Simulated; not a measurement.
# AsH+ (doublet): trial inputs and their diagnosis

3 inputs are run for AsH+ (doublet) as typed; the log has to tell whether the result can be used and what must change.

The runs use an electronic-structure code, Gaussian basis; the settings change from run to run.

7 further runs of the same task are left out: 3 that didn't finish, 4 set aside as unsound or not needed.

**1. The geometry**

The geometry is a PBE0/def2-TZVP stationary point (not a proven minimum). No spin-orbit coupling is included. 

2 atoms, charge 1, spin multiplicity 2.

Atoms are counted from 1 here; the program's logs count them from 0.

Bond lengths: As1–H2 1.535 Å.

**2. Attempt 1**

Contents of in.yaml:

```yaml
crystal:
  periodic: [false, false, false]
  atoms:
    - {symbol: As, position_ang: [0.000000, 0.000000, 0.000000]}
    - {symbol: H, position_ang: [0.000000, 0.000000, 1.534800]}
basis:
  gaussian: {orbitals: x2c-TZVPPall}
total_charge: 1
magnetization: {spin_polarized: false, initial_magnetization: 2}
correlation: {method: ccsdt_q_b, electrons: outside_noble_gas, diis_vectors: 12}
output: {forces: true}
```

Started as:

```bash
$ dft run in.yaml --threads 1 --pin off --events-out ev --progress --plain --max-ram 2393MiB
```

Output:

```text
Error: a molecule whose nuclei and cores have a total charge of 34 cannot have a net charge of 1 together with 2 unpaired electrons
```

It took 0.03 s on 1 thread of Arm Neoverse N1, shared host.

What is wrong: The run was refused. The number of unpaired electrons doesn't fit the electron count. Cure: make charge and initial_magnetization agree.

**3. Attempt 2**

Contents of in.yaml:

```yaml
crystal:
  periodic: [false, false, false]
  atoms:
    - {symbol: As, position_ang: [0.000000, 0.000000, 0.000000]}
    - {symbol: H, position_ang: [0.000000, 0.000000, 1.534800]}
basis:
  gaussian: {orbitals: "6-31G*"}
total_charge: 1
magnetization: {spin_polarized: false, initial_magnetization: 1}
correlation: {method: fic_mrcisd_q, electrons: outside_noble_gas, active_space: {window: {electrons: 3, orbitals: 3}, states: [{multiplicity: 2, weights: [1, 1]}], root: 2}}
scf: {lower_state_search: off}
```

Same command.

Output:

```text
Error: the active space averages no state 2, counted from zero
```

Run time: 0.03 s. Hardware: 1 thread of Arm Neoverse N1, shared host.

What is wrong: The run was refused. The root asked for lies beyond the states averaged. Fix: average more states or name a lower root.

**4. Attempt 3**

Contents of in.yaml:

```yaml
crystal:
  periodic: [false, false, false]
  atoms:
    - {symbol: As, position_ang: [0.000000, 0.000000, 0.000000]}
    - {symbol: H, position_ang: [0.000000, 0.000000, 1.534800]}
basis:
  gaussian: {orbitals: 6-31G}
total_charge: 1
magnetization: {spin_polarized: false, initial_magnetization: 1}
correlation: {method: afqmc, electrons: outside_noble_gas, diis_vectors: 2}
scf: {omitted_lower_state_checks: [cluster_reference]}
```

Same command.

Output:

```text
Error: YAML parse error: error: line 10 column 23: unknown variant `afqmc`, expected one of mp2, rpa, ccsd, ccsd_t, bccd, bccd_t, ccsdt, ccsdt_q, ccsdt_q_b, ccsdtq, fci, sc_nevpt2, fic_nevpt4_sd, fic_mrcisd_q, fic_mrcisd_q_relaxed
  --> <input>:10:23
   |
 8 | total_charge: 1
 9 | magnetization: {spin_polarized: false, initial_magnetization: 1}
10 | correlation: {method: afqmc, electrons: outside_noble_gas, diis_vectors: 2}
   |                       ^ unknown variant `afqmc`, expected one of mp2, rpa, ccsd, ccsd_t, bccd, bccd_t, ccsdt, ccsdt_q, ccsdt_q_b, ccsdtq, fci, sc_nevpt2, fic_nevpt4_sd, fic_mrcisd_q, fic_mrcisd_q_relaxed
11 | scf: {omitted_lower_state_checks: [cluster_reference]}
   |
```

Wall time 0.03 s (1 thread of Arm Neoverse N1, shared host).

**Diagnosis.** The run was refused. The method's name isn't one that the program knows. Cure: name one from the list in the message.

**5. Summary**

```csv
attempt,level,ended,cause,time
1,CCSDT(Q)/B on ROHF/x2c-TZVPPall,refused,the number of unpaired electrons doesn't fit the electron count,0.03 s
2,"MRCISD+Q(3,3)/6-31G*",refused,the root asked for lies beyond the states averaged,0.03 s
3,'afqmc'/6-31G,refused,the method's name isn't one that the program knows,0.03 s
```

3 refused.
